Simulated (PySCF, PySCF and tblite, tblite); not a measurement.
# C7H9FO: conformers and averaged spectra, part 3 of 3

PySCF and tblite. Atoms count from 0.

## 11. Single-point energy, conformer 2: HSE06/pcseg-1 in chloroform

The job: settings as JSON, then the geometry in Å.

```
{"job": {"xc": "HSE06", "basis": "pcseg-1", "solvent": "chloroform", "kind": "sp"}, "charge": 0, "multiplicity": 1}
C     -1.653550     0.004887     0.713828
C     -0.851214    -0.218890    -0.566031
C      0.135816    -1.379800    -0.405879
C      1.295644    -1.007908     0.451361
C      1.653440     0.259072     0.653567
F      2.700784     0.539668     1.456927
C      0.976210     1.427333     0.051409
O      1.268483     2.569016     0.309820
C     -0.086632     1.046349    -0.957327
H     -0.995438     0.234936     1.548030
H     -2.344851     0.834232     0.586247
H     -2.229161    -0.883705     0.962743
H     -1.551793    -0.464229    -1.371647
H     -0.368020    -2.249366     0.021290
H      0.515560    -1.680842    -1.388903
H      1.860348    -1.802893     0.917578
H      0.428345     0.885326    -1.909844
H     -0.762731     1.893131    -1.084827
```

Log:

```text
coarse grid: 15360 points
cycle   1  E = -446.4558280666  dE =  1.355e+00  |g| = 8.226e-01  |ddm| = 4.365e+00
cycle   2  E = -446.0527835381  dE =  4.030e-01  |g| = 1.647e+00  |ddm| = 2.654e+00
cycle   3  E = -446.5848865426  dE = -5.321e-01  |g| = 1.937e-01  |ddm| = 2.012e+00
cycle   4  E = -446.5926987782  dE = -7.812e-03  |g| = 7.197e-02  |ddm| = 2.554e-01
cycle   5  E = -446.5937438896  dE = -1.045e-03  |g| = 2.617e-02  |ddm| = 8.985e-02
cycle   6  E = -446.5939127227  dE = -1.688e-04  |g| = 6.983e-03  |ddm| = 3.354e-02
cycle   7  E = -446.5939238605  dE = -1.114e-05  |g| = 1.934e-03  |ddm| = 7.809e-03
cycle   8  E = -446.5939246585  dE = -7.980e-07  |g| = 4.314e-04  |ddm| = 2.113e-03
final grid: 149616 points
cycle   9  E = -446.6693602598  dE = -4.677e-05  |g| = 1.058e-02  |ddm| = 4.717e-02
cycle  10  E = -446.6693248532  dE =  3.541e-05  |g| = 1.708e-02  |ddm| = 2.437e-02
cycle  11  E = -446.6693810967  dE = -5.624e-05  |g| = 2.165e-03  |ddm| = 1.651e-02
cycle  12  E = -446.6693820995  dE = -1.003e-06  |g| = 4.145e-04  |ddm| = 2.510e-03
cycle  13  E = -446.6693821293  dE = -2.979e-08  |g| = 1.451e-04  |ddm| = 5.070e-04
cycle  14  E = -446.6693821334  dE = -4.107e-09  |g| = 4.341e-05  |ddm| = 1.666e-04
cycle  15  E = -446.6693821337  dE = -3.762e-10  |g| = 1.972e-05  |ddm| = 5.861e-05
converged SCF energy = -446.6693821337
```

It took 50 s on 1 thread of Intel Xeon at 2.50GHz, shared host; peak memory 0.88 GiB.

This run: HOMO -7.20 eV, LUMO -2.08 eV; dipole 5.94 D.

## 12. Averages: properties at PW91/pcSseg-1 in chloroform

The job: settings as JSON, then the geometry in Å.

```
{"job": {"study": "conf", "smiles": "C[C@@H]1CC=C(F)C(=O)C1", "search": {"seed": 4867, "n_embed": 60, "ff_keep": 14, "window": 2.0, "nmax": 5, "temps": [150, 200, 220, 298.15, 320], "t_ref": 298.15, "order": 0.001, "w0": 100.0}, "level": {"nmr": {"xc": "PW91", "basis": "pcSseg-1", "solvent": "chloroform"}, "sp": {"xc": "HSE06", "basis": "pcseg-1", "solvent": "chloroform"}, "change": "PW91/pcSseg-1; solvent chloroform; energies HSE06/pcseg-1", "top": 4}, "kind": "conf"}, "charge": 0, "multiplicity": 1}
C     -2.189141    -0.127798    -0.144857
C     -0.736011     0.037552     0.287818
C     -0.063795     1.186838    -0.466436
C      1.391887     1.257652    -0.160310
C      2.070524     0.205861     0.296078
F      3.383354     0.327814     0.581078
C      1.491582    -1.137742     0.511558
O      2.113549    -2.060580     0.977781
C      0.054374    -1.248572     0.049654
H     -2.667179    -0.923461     0.420757
H     -2.743593     0.792386     0.023461
H     -2.247162    -0.376159    -1.202504
H     -0.710292     0.266565     1.359145
H     -0.190567     1.040420    -1.545401
H     -0.538100     2.137631    -0.214597
H      1.904178     2.196352    -0.317071
H     -0.408259    -2.097998     0.554575
H      0.075892    -1.470445    -1.022385
```

Log:

```text
conformer  sym    E(xTB)   E(DFT)   G(298.15 K)  weight  dipole/D
    1     C1      0.000    0.000    0.000   0.8369    5.963
    2     C1      0.152    0.833    0.969   0.1631    5.943

mean shielding (ppm) by class
class atoms           150 K      200 K      220 K   298.15 K      320 K
  0 C  0            157.304    157.537    157.629    157.947    158.021
  1 C  1            142.169    142.275    142.317    142.462    142.496
  2 C  2            142.148    142.206    142.229    142.309    142.328
  3 C  3             44.394      44.53     44.583     44.767     44.811
  4 C  4             17.907     17.949     17.965     18.022     18.036
  5 F  5            287.814    287.762    287.742    287.672    287.656
  6 C  6            -15.079    -15.055    -15.046    -15.013    -15.006
  7 O  7           -271.867   -272.389   -272.596   -273.305   -273.472
  8 C  8            127.261     127.33    127.357    127.451    127.473
  9 H  9,10,11       30.504     30.503     30.502       30.5       30.5
 10 H  12            29.424     29.412     29.407     29.391     29.387
 11 H  13            29.224      29.22     29.219     29.215     29.214
 12 H  14            29.063     29.035     29.024     28.986     28.977
 13 H  15            24.679      24.69     24.694     24.709     24.712
 14 H  16            29.263     29.237     29.227     29.191     29.183
 15 H  17            29.313     29.311      29.31     29.307     29.306
```

Against the first level, at 298 K (shieldings, ppm; largest changes first):

```csv
atoms,PBE0/pcSseg-1,PW91/pcSseg-1 in chloroform,change
O7,-327.7,-273.3,+54.4
F5,300.7,287.7,-13.0
C3,54.4,44.8,-9.6
C1,151.7,142.5,-9.2
C2,150.8,142.3,-8.5
C8,135.8,127.5,-8.4
C6,-7.8,-15.0,-7.2
C0,163.8,157.9,-5.8
C4,22.3,18.0,-4.3
H15,25.06,24.71,-0.35
```

Weights: from PBE0/pcSseg-1 energies 1: 81 %, 2: 19 %; from HSE06/pcseg-1 in chloroform energies 1: 84 %, 2: 16 % (with a dispersion term where the level has one and the same thermal terms, so they don't follow from the SCF energies alone).

## 13. Results

What follows sums up all 3 parts.

```
                                quantity                                                value
                              conformers  2; the first in weight is no. 1 (C1), 81 % at 298 K
                 root-mean-square dipole                                               4.77 D
averaged $^{13}$C shifts (PBE0/pcSseg-1)      194.7, 164.6, 132.5, 51.1, 36.1, 35.2, 23.1 ppm
 averaged $^{1}$H shifts (PBE0/pcSseg-1)         6.66, 2.43, 2.40, 2.18, 2.11, 2.01, 1.12 ppm
averaged $^{19}$F shifts (PBE0/pcSseg-1)                                           -129.7 ppm
```

What this shows: At 298 K conformer 1 holds 81 % of the ensemble (94 % at 150 K, 80 % at 320 K). Among conformers over 5 %, H14 differs by 0.64 ppm, while the average moves by 0.09 ppm from 150 to 320 K. Among vicinal couplings, H12–H17 differs most between the conformers listed (13.7 for no. 1, 3.2 for no. 2; average 11.7 Hz). Going from PBE0/pcSseg-1 to PW91/pcSseg-1 in chloroform moves O7 most, by 54.4 ppm of raw shielding; the energies behind both averages, dispersion terms included where typed, rank the same conformer first.
